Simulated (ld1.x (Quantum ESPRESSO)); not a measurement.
**Gd: generating and testing a PAW potential**

Aim: build the potential from the settings below, then test how well it stands in for the atom: other configurations, scattering, ghost states and the plane-wave cutoff that it needs.

The numbers are computed with ld1.x (Quantum ESPRESSO) 7.5 (LDA (PW92), scalar-relativistic, spin-unpolarised reference atom).

## Step 1: Settings

The settings as typed:

| Item | Value |
| --- | --- |
| element | gadolinium (Gd, Z = 64) |
| type | PAW |
| frozen core | [Kr] 4d10 |
| valence charge | 18 |
| reference configuration | 4f8 5s2 5p6 5d0 6s2 6p0 |
| partial waves | 5s (bound): rcut 1.82, rcutus 2.44 bohr; 6s (bound): rcut 1.82, rcutus 2.44 bohr; 5p (bound): rcut 2.82, rcutus 3.18 bohr; 6p (bound, empty): rcut 2.82, rcutus 3.18 bohr; 5d (bound, empty): rcut 3.34, rcutus 3.70 bohr; 5d channel at 3.55 Ry: rcut 3.34, rcutus 3.70 bohr; 4f (bound): rcut 1.20, rcutus 1.52 bohr; 4f channel at 0.1 Ry: rcut 1.20, rcutus 1.52 bohr |
| local potential | all-electron potential smoothed inside 3.18 bohr (lloc = -1) |
| core correction | Bessel-smoothed model core, default radius (core density twice the valence density) |
| augmentation charge | BESSEL, radius 1.26 bohr |

The outer shells as boxes (Hund's rule for the drawing; the calculation is spin-unpolarised):

```
[Kr] core
4d [↑↓][↑↓][↑↓][↑↓][↑↓]
4f [↑↓][↑ ][↑ ][↑ ][↑ ][↑ ][↑ ]
5s [↑↓]
5p [↑↓][↑↓][↑↓]
5d [  ][  ][  ][  ][  ]
6s [↑↓]
6p [  ][  ][  ]
```

An earlier all-electron run gives the scale for the radii.

All-electron outer shells of the reference configuration (LDA (PW92), scalar-relativistic, ld1.x):

```tsv
shell	level (eV)	outermost node (bohr)	outermost maximum (bohr)
4p	-268.70	0.29	0.54
4d	-140.73	0.27	0.56
5s	-46.20	0.66	1.21
5p	-24.42	0.70	1.37
6s	-3.81	1.63	3.50
4f	-3.11	–	0.57
5d	-1.59	0.80	2.15
6p	-1.23	1.99	4.85
```

## Step 2: Generating the potential

Contents of Gd.in:

```
 &input
   title='Gd', zed=64., rel=1, dft='PW', iswitch=3,
   config='[Xe] 4f8 5d0 6s2 6p0',
   nld=4, rlderiv=4.00, eminld=-5.0, emaxld=5.0, deld=0.02
 /
 &inputp
   pseudotype=3, lpaw=.true., tm=.true., lloc=-1, rcloc=3.18,
   nlcc=.true., new_core_ps=.true.,
   which_augfun='BESSEL', rmatch_augfun=1.26,
   file_pseudopw='Gd.UPF', file_wfcaegen='ae.wfc', file_wfcncgen='nc.wfc', file_beta='beta', file_chi='chi', file_wfcusgen='us.wfc'
 /
8
5S  1  0   2.00   0.00  1.82  2.44  0.0
6S  2  0   2.00   0.00  1.82  2.44  0.0
5P  2  1   6.00   0.00  2.82  3.18  0.0
6P  3  1   0.00   0.00  2.82  3.18  0.0
5D  3  2   0.00   0.00  3.34  3.70  0.0
5D  3  2   0.00   3.55  3.34  3.70  0.0
4F  4  3   8.00   0.00  1.20  1.52  0.0
4F  4  3   0.00   0.10  1.20  1.52  0.0
 &test
   configts(1)='4f8 5s2 5p6 5d0 6s2 6p0'
 /
```

Command:

```bash
ld1.x < Gd.in > Gd.out
```

Output in Gd.out (without the banner and most projector matrices):

```text
     Program LD1 v.7.5
     --------------------------- All-electron run ----------------------------

     Gd
     scalar relativistic calculation

     atomic number is 64.00
     dft =PW   lsd =0 sic =0 latt =0  beta=0.20 tr2=1.0E-14
     Exchange-correlation= PW
                           (   1   4   0   0   0   0   0)
     mesh =1263 r(mesh) = 101.10069 a.u. xmin = -7.00 dx = 0.01250
     1 Ry =  13.60569312 eV, c = 137.03599908

     n l     nl                  e(Ry)          e(Ha)          e(eV)
     1 0     1S 1( 2.00)     -3678.6994     -1839.3497    -50051.2546
     2 0     2S 1( 2.00)      -607.0586      -303.5293     -8259.4528
     2 1     2P 1( 6.00)      -540.3968      -270.1984     -7352.4728
     3 0     3S 1( 2.00)      -134.0902       -67.0451     -1824.3896
     3 1     3P 1( 6.00)      -113.4393       -56.7197     -1543.4206
     4 0     4S 1( 2.00)       -26.5503       -13.2752      -361.2357
     4 1     4P 1( 6.00)       -19.7492        -9.8746      -268.7014
     3 2     3D 1(10.00)       -86.1238       -43.0619     -1171.7740
     5 0     5S 1( 2.00)        -3.3959        -1.6980       -46.2039
     5 1     5P 1( 6.00)        -1.7945        -0.8973       -24.4161
     4 2     4D 1(10.00)       -10.3431        -5.1716      -140.7253
     4 3     4F 1( 8.00)        -0.2283        -0.1141        -3.1059
     5 2     5D 1( 0.00)        -0.1168        -0.0584        -1.5886
     6 0     6S 1( 2.00)        -0.2799        -0.1399        -3.8081
     6 1     6P 1( 0.00)        -0.0905        -0.0453        -1.2319

     final scf error:  5.0E-15 reached in  36 iterations

     Etot =  -22527.411753 Ry,  -11263.705876 Ha, -306501.051165 eV

     Ekin =   24185.747943 Ry,   12092.873971 Ha,  329063.864457 eV
     Encl =  -54996.817700 Ry,  -27498.408850 Ha, -748269.824365 eV
     Eh   =    8766.260908 Ry,    4383.130454 Ha,  119271.055750 eV
     Exc  =    -482.602904 Ry,    -241.301452 Ha,   -6566.147008 eV

     normalization and overlap integrals

     s(1S/1S) =  1.000000  <r> =   0.0219  <r2> =    0.0007  r(max) =   0.0140
     s(2S/2S) =  1.000000  <r> =   0.0933  <r2> =    0.0103  r(max) =   0.0794
     s(2P/2P) =  1.000000  <r> =   0.0824  <r2> =    0.0083  r(max) =   0.0642
     s(3S/3S) =  1.000000  <r> =   0.2446  <r2> =    0.0684  r(max) =   0.2239
     s(3P/3P) =  1.000000  <r> =   0.2432  <r2> =    0.0685  r(max) =   0.2212
     s(4S/4S) =  1.000000  <r> =   0.5538  <r2> =    0.3463  r(max) =   0.5174
     s(4P/4P) =  1.000000  <r> =   0.5866  <r2> =    0.3915  r(max) =   0.5372
     s(3D/3D) =  1.000000  <r> =   0.2212  <r2> =    0.0575  r(max) =   0.1788
     s(5S/5S) =  1.000000  <r> =   1.3521  <r2> =    2.0606  r(max) =   1.2106
     s(5P/5P) =  1.000000  <r> =   1.6029  <r2> =    2.9311  r(max) =   1.3718
     s(4D/4D) =  1.000000  <r> =   0.6389  <r2> =    0.4740  r(max) =   0.5577
     s(4F/4F) =  1.000000  <r> =   0.9410  <r2> =    1.2455  r(max) =   0.5718
     s(5D/5D) =  1.000000  <r> =   3.3356  <r2> =   14.1241  r(max) =   2.1514
     s(6S/6S) =  1.000000  <r> =   4.1558  <r2> =   19.6688  r(max) =   3.5030
     s(6P/6P) =  1.000000  <r> =   5.8891  <r2> =   39.9297  r(max) =   4.8482

     ------------------------ End of All-electron run ------------------------

     --------------------- Generating PAW atomic setup --------------------

      Generating local potential from pseudized AE potential:
      Matching radius rcloc =   3.1800

      Local pseudo, rcloc= 3.210 Estimated cut-off energy=     2.36 Ry

      Computing core charge for nlcc:

       r > 0.82 : true rho core
      Core charge pseudized with two Bessel functions
      Integrated core pseudo-charge :  26.26
      Wfc-us  5S rcutus= 2.438  Estimated cut-off energy=     9.53 Ry
      Wfc-us  6S rcutus= 2.438  Estimated cut-off energy=    19.43 Ry
      Wfc-us  5P rcutus= 3.210  Estimated cut-off energy=     8.59 Ry
      Wfc-us  6P rcutus= 3.210  Estimated cut-off energy=    16.16 Ry
      Wfc-us  5D rcutus= 3.729  Estimated cut-off energy=     8.25 Ry
      Wfc-us  5D rcutus= 3.729  Estimated cut-off energy=    12.81 Ry
      Wfc-us  4F rcutus= 1.516  Estimated cut-off energy=    69.21 Ry
      Wfc-us  4F rcutus= 1.516  Estimated cut-off energy=    74.62 Ry

     Required augmentation: BESSEL   radius:    1.260000
     Suggested rho cutoff for augmentation:  95.45 Ry

     Estimated PAW energy = -668.384458 Ryd

     The PAW screened D coefficients
    -1.47450     0.20533     0.00000     0.00000     0.00000     0.00000
     0.00000     0.00000
     0.20533    -0.12484     0.00000     0.00000     0.00000     0.00000
     0.00000     0.00000
     0.00000     0.00000    -1.59227    -0.07952     0.00000     0.00000
     0.00000     0.00000
     0.00000     0.00000    -0.07952    -0.53555     0.00000     0.00000
     0.00000     0.00000
     0.00000     0.00000     0.00000     0.00000    -0.18451     0.09687
     0.00000     0.00000
     0.00000     0.00000     0.00000     0.00000     0.09687     0.49097
     0.00000     0.00000
     0.00000     0.00000     0.00000     0.00000     0.00000     0.00000
    -3.55740    -1.76077
     0.00000     0.00000     0.00000     0.00000     0.00000     0.00000
    -1.76077    -0.88855

     The PAW descreened D coefficients (US)
    -0.88773    -1.61944     0.00000     0.00000     0.00000     0.00000
     0.00000     0.00000
    -1.61944    -1.45953     0.00000     0.00000     0.00000     0.00000
     0.00000     0.00000
     0.00000     0.00000     5.86523    -2.82453     0.00000     0.00000
     0.00000     0.00000
     0.00000     0.00000    -2.82453    -4.49182     0.00000     0.00000
     0.00000     0.00000
     0.00000     0.00000     0.00000     0.00000     3.07709     2.52157
     0.00000     0.00000
     0.00000     0.00000     0.00000     0.00000     2.52157     0.74753
     0.00000     0.00000
     0.00000     0.00000     0.00000     0.00000     0.00000     0.00000
     0.61498     0.53352
     0.00000     0.00000     0.00000     0.00000     0.00000     0.00000
     0.53352     0.38020

     ------------------- End of pseudopotential generation -------------------

     [... the all-electron block is printed once more ...]


     Computing logarithmic derivative in   3.99437
     Computing logarithmic derivative in   3.99437
     Computing the partial wave expansion
     R is outside the sphere for l=    0 j= 0.00
     R is outside the sphere for l=    0 j= 0.00
     R is outside the sphere for l=    1 j= 0.00
     R is outside the sphere for l=    1 j= 0.00
     R is outside the sphere for l=    2 j= 0.00
     R is outside the sphere for l=    2 j= 0.00
     R is outside the sphere for l=    3 j= 0.00
     R is outside the sphere for l=    3 j= 0.00

     ---------------------- Testing the pseudopotential ----------------------

     Gd
     scalar relativistic calculation

     atomic number is 64.00   valence charge is 18.00
     dft = SLA  PW   NOGX NOGC   lsd =0 sic =0 latt =0  beta=0.20 tr2=1.0E-14
     mesh =1263 r(mesh) = 101.10069 xmin = -7.00 dx = 0.01250

     n l     nl             e AE (Ry)        e PS (Ry)    De AE-PS (Ry)
     4 3     4F   1( 8.00)       -0.22828       -0.22831        0.00003
     1 0     5S   1( 2.00)       -3.39593       -3.39595        0.00003
     2 1     5P   1( 6.00)       -1.79455       -1.79455        0.00000
     3 2     5D   1( 0.00)       -0.11676       -0.11678        0.00001
     2 0     6S   1( 2.00)       -0.27989       -0.27991        0.00003
     3 1     6P   1( 0.00)       -0.09055       -0.09058        0.00004

     eps = 5.7E-15  iter = 12

     Etot =  -22527.411753 Ry,  -11263.705876 Ha, -306501.051165 eV
     Etotps =  -668.384435 Ry,    -334.192218 Ha,   -9093.833516 eV

     Ekin =     430.686253 Ry,     215.343127 Ha,    5859.784992 eV
     Encl =    -825.836123 Ry,    -412.918062 Ha,  -11236.072863 eV
     Ehrt =     209.368362 Ry,     104.684181 Ha,    2848.601682 eV
     Ecxc =    -482.602927 Ry,    -241.301464 Ha,   -6566.147328 eV
     (Ecc =     -95.072218 Ry,     -47.536109 Ha,   -1293.523425 eV)

     ---------------------- End of pseudopotential test ----------------------
```

Wall time 2.5 s (1 thread of Neoverse-N1, shared host). This counts the later configuration tests of the new file too.

Partial waves on a coarse radial grid (AE all-electron, PS pseudo):

| r (bohr) | 4f AE | 4f PS | 5d AE | 5d PS |
| --- | --- | --- | --- | --- |
| 0.185 | 0.3196 | 0.0035 | 0.1143 | 0.0007 |
| 0.370 | 0.8710 | 0.0477 | -0.1647 | 0.0058 |
| 0.555 | 1.0444 | 0.1844 | -0.2025 | 0.0190 |
| 0.740 | 0.9851 | 0.3960 | -0.0568 | 0.0429 |
| 0.925 | 0.8548 | 0.5827 | 0.1224 | 0.0786 |
| 1.110 | 0.7193 | 0.6491 | 0.2751 | 0.1254 |
| 1.295 | 0.5992 | 0.5943 | 0.3884 | 0.1812 |
| 1.480 | 0.4983 | 0.4983 | 0.4657 | 0.2425 |
| 1.665 | 0.4156 | 0.4156 | 0.5144 | 0.3051 |
| 1.850 | 0.3482 | 0.3482 | 0.5420 | 0.3645 |
| 2.035 | 0.2934 | 0.2934 | 0.5543 | 0.4166 |
| 2.220 | 0.2486 | 0.2486 | 0.5558 | 0.4582 |
| 2.405 | 0.2118 | 0.2118 | 0.5500 | 0.4873 |
| 2.590 | 0.1815 | 0.1815 | 0.5390 | 0.5036 |
| 2.775 | 0.1564 | 0.1564 | 0.5248 | 0.5079 |
| 2.960 | 0.1354 | 0.1354 | 0.5085 | 0.5023 |
| 3.145 | 0.1178 | 0.1178 | 0.4909 | 0.4896 |
| 3.330 | 0.1029 | 0.1029 | 0.4726 | 0.4727 |
| 3.515 | 0.0903 | 0.0903 | 0.4539 | 0.4540 |
| 3.700 | 0.0794 | 0.0794 | 0.4350 | 0.4350 |
| 3.885 | 0.0701 | 0.0701 | 0.4163 | 0.4163 |
| 4.070 | 0.0621 | 0.0621 | 0.3977 | 0.3977 |
| 4.255 | 0.0551 | 0.0551 | 0.3794 | 0.3794 |
| 4.440 | 0.0490 | 0.0490 | 0.3614 | 0.3614 |
| 4.625 | 0.0437 | 0.0437 | 0.3439 | 0.3439 |
| 4.810 | 0.0390 | 0.0390 | 0.3269 | 0.3269 |

## Step 3: Configuration tests

Contents of Gd.test.in:

```
 &input
   title='Gd', zed=64., rel=1, dft='PW', iswitch=2,
   config='[Xe] 4f8 5d0 6s2 6p0'
 /
 &test
   file_pseudo='Gd.UPF', nconf=10,
   configts(1)='4f8 5s2 5p6 5d0 6s2 6p0',
   configts(2)='4f7 5s2 5p6 5d1 6s2 6p0',
   configts(3)='4f7 5s2 5p6 5d1 6s1 6p0',
   configts(4)='4f7 5s2 5p6 5d1 6s0 6p0',
   configts(5)='4f7 5s2 5p6 5d1 6s0 6p2',
   configts(6)='4f6 5s2 5p6 5d0 6s0 6p0',
   configts(7)='4f7 5s2 5p6 5d2 6s0 6p0',
   configts(8)='4f7 5s1 5p6 5d1 6s2 6p0',
   configts(9)='4f8 5s2 5p6 5d0 6s2 6p0', lsdts(9)=1,
   configts(10)='4f7 5s2 5p6 5d1 6s2 6p0', lsdts(10)=1
 /
```

Command:

```bash
ld1.x < Gd.test.in > Gd.test.out
```

Gd.test.out, the pseudopotential blocks, each with the warnings that came before it (excerpt; [...] marks lines left out):

```text
     ---------------------- Testing the pseudopotential ----------------------

     Gd
     scalar relativistic calculation

     atomic number is 64.00   valence charge is 18.00
     dft =SLA  PW   NOGX NOGC   lsd =0 sic =0 latt =0  beta=0.20 tr2=1.0E-14
     mesh =1263 r(mesh) = 101.10069 xmin = -7.00 dx = 0.01250

     n l     nl             e AE (Ry)        e PS (Ry)    De AE-PS (Ry)
     4 3     4F   1( 8.00)       -0.22828       -0.22831        0.00003
     1 0     5S   1( 2.00)       -3.39593       -3.39595        0.00003
     2 1     5P   1( 6.00)       -1.79455       -1.79455        0.00000
     3 2     5D   1( 0.00)       -0.11676       -0.11678        0.00002
     2 0     6S   1( 2.00)       -0.27989       -0.27991        0.00003
     3 1     6P   1( 0.00)       -0.09055       -0.09058        0.00004

     eps = 9.4E-15  iter = 12

     Etot =  -22527.411753 Ry,  -11263.705876 Ha, -306501.051164 eV
     Etotps =  -668.384442 Ry,    -334.192221 Ha,   -9093.833603 eV

     Ekin =     430.686251 Ry,     215.343125 Ha,    5859.784962 eV
     Encl =    -825.836130 Ry,    -412.918065 Ha,  -11236.072955 eV
     Ehrt =     209.368365 Ry,     104.684182 Ha,    2848.601723 eV
     Ecxc =    -482.602928 Ry,    -241.301464 Ha,   -6566.147333 eV
     (Ecc =     -95.072218 Ry,     -47.536109 Ha,   -1293.523425 eV)

     ---------------------- End of pseudopotential test ----------------------

     BEWARE! Errors in PS-KS equations
     Warning: n=1, l=0 expected 0 nodes, found 1
     Warning: n=2, l=0 expected 1 nodes, found 2
     Warning: n=2, l=1 expected 0 nodes, found 1
     ---------------------- Testing the pseudopotential ----------------------

     Gd
     [...]
     n l     nl             e AE (Ry)        e PS (Ry)    De AE-PS (Ry)
     4 3     4F   1( 7.00)       -0.65437       -0.65437        0.00000
     1 0     5S   1( 2.00)       -3.66558       -3.79704        0.13146  !
     2 1     5P   1( 6.00)       -2.01134       -2.01134        0.00000
     3 2     5D   1( 1.00)       -0.19773       -0.23411        0.03639  !
     2 0     6S   1( 2.00)       -0.31379       -0.32706        0.01327  !
     3 1     6P   1( 0.00)       -0.10231       -0.10231        0.00000

     eps = 2.3E-19  iter =  4

     Etot =  -22527.130989 Ry,  -11263.565494 Ha, -306497.231173 eV
     Etotps =  -468.127501 Ry,    -234.063751 Ha,   -6369.199123 eV
     dEtot_ae =       0.280764 Ry
     dEtot_ps =     200.256941 Ry,   Delta E=    -199.976176 Ry

     [...]
     ---------------------- End of pseudopotential test ----------------------
```

9 tests gave no usable energy difference (4f7 5s2 5p6 5d1 6s2 6p0; 4f7 5s2 5p6 5d1 6s1 6p0; 4f7 5s2 5p6 5d1 6s0 6p0; 4f7 5s2 5p6 5d1 6s0 6p2; others); the test run stopped with "negative rho".

## Step 4: Scattering by logarithmic derivatives

Taken from the files of the generation run. The phase is arctan(r·u′/u) with u = r·R, unwrapped, with energies in Ry. A pole is an energy at which the radial function vanishes at the test radius. The pseudo phase is shifted by a multiple of π to meet the all-electron one at the reference energy. Levels narrower than the energy grid can be missing from the poles. The last column is the largest difference on the grid between −1 and +1 Ry.

| channel | radius (bohr) | reference (Ry) | poles AE | poles PS | window around the reference with phases within 0.05 rad (Ry) | largest difference near zero (rad) |
| --- | --- | --- | --- | --- | --- | --- |
| s | 3.99 | -0.28 | -3.39, 0.52, 4.33 | -3.39, 0.52, 4.06 | below 1.9 | 0.001 |
| p | 3.99 | -0.09 | -1.78, 1.26 | -1.78, 1.17, 4.20 | below 1.6 | 0.016 |
| d | 3.99 | -0.12 | 0.14, 2.71 | 0.16, 2.76 | below 0.6 | 0.210 |
| f | 3.99 | -0.23 | -0.23, 1.88, 4.94 | -0.23, 1.90 | below 2.8 | 0.004 |

Phases (rad) along the scan:

```csv
E (Ry),d AE,d PS,s AE,s PS
-5.00,1.458,1.458,1.453,1.453
-4.48,1.452,1.452,1.445,1.445
-3.96,1.444,1.444,1.435,1.435
-3.44,1.434,1.435,1.414,1.414
-2.92,1.422,1.423,-1.731,-1.731
-2.40,1.406,1.408,-1.753,-1.753
-1.88,1.383,1.386,-1.786,-1.786
-1.36,1.347,1.350,-1.847,-1.847
-0.84,1.271,1.277,-2.011,-2.011
-0.32,0.854,0.867,-3.371,-3.371
0.20,-1.619,-1.604,-4.585,-4.585
0.72,-1.935,-1.865,-4.762,-4.763
1.24,-3.377,-2.676,-4.882,-4.885
1.76,-4.471,-4.380,-5.117,-5.139
2.28,-4.644,-4.624,-6.694,-6.882
2.80,-4.725,-4.719,-7.593,-7.628
3.32,-4.792,-4.791,-7.745,-7.766
3.84,-4.888,-4.886,-7.812,-7.832
4.36,-5.203,-5.133,-7.856,-7.882
4.88,-7.252,-6.800,-7.894,-7.939
```

## Step 5: Plane-wave convergence, by spherical Bessel functions

A separate test, outside the generator: the pseudo-atom's Hamiltonian at the reference potential is diagonalised in spherical Bessel functions j_l(qr) that vanish at 20 bohr, with q² up to the cutoff.

All-electron valence levels (Ry): 5s -3.3959, 6s -0.2799, 5p -1.7946, 6p -0.0906, 5d -0.1168, 4f -0.2283. The lowest levels of each channel (Ry) by cutoff; the last column sums, over occupied levels, occupation times the distance from the level at 400 Ry. A positive value at high cutoff is not a bound level.

```
cutoff (Ry)     s #1     s #2     p #1     p #2     d #1     f #1  Σ f·Δε (mRy)
          8  -3.3930  -0.2533  -1.7942  -0.0652  -0.1167   0.0958        2654.3
         15  -3.3956  -0.2783  -1.7945  -0.0900  -0.1168   0.0958        2596.7
         25  -3.3959  -0.2798  -1.7946  -0.0905  -0.1168   0.0957        2592.3
         40  -3.3959  -0.2799  -1.7946  -0.0905  -0.1168  -0.1380         722.3
         50  -3.3959  -0.2799  -1.7946  -0.0905  -0.1168  -0.2181          81.8
         70  -3.3959  -0.2799  -1.7946  -0.0905  -0.1168  -0.2272           9.0
        100  -3.3959  -0.2799  -1.7946  -0.0905  -0.1168  -0.2282           1.0
        110  -3.3959  -0.2799  -1.7946  -0.0905  -0.1168  -0.2282           1.0
        140  -3.3959  -0.2799  -1.7946  -0.0905  -0.1168  -0.2283           0.3
        400  -3.3959  -0.2799  -1.7946  -0.0905  -0.1168  -0.2283           0.0
```

The sum stays within 10 mRy from 70 Ry and within 1 mRy from 110 Ry. The sum leaves out empty levels, which can need more. Ghost test: no level below the all-electron spectrum of its channel (s, p, d, f tested).

## Step 6: What came out

| quantity | value |
| --- | --- |
| cutoffs for 10 and 1 mRy, occupied levels | 70 Ry and 110 Ry |
| bound ghosts | none found |
| configuration tests | no usable energy difference |
| largest phase difference near zero energy, channels read | 0.210 rad |
| lowest eigenvalue of the overlap (Bessel basis) | 0.095 (p) |

In words: By its cutoff, 70 Ry for the looser tolerance, it is of middling hardness. The slowest occupied level is 4f: taken alone it needs 80 Ry to come within 1 mRy, against 18 Ry for 6s. The Bessel-basis test finds no level below the valence levels. Near zero energy the largest phase difference among the channels read is 0.21 rad, in the d channel. All of this concerns the isolated atom, not yet a solid.
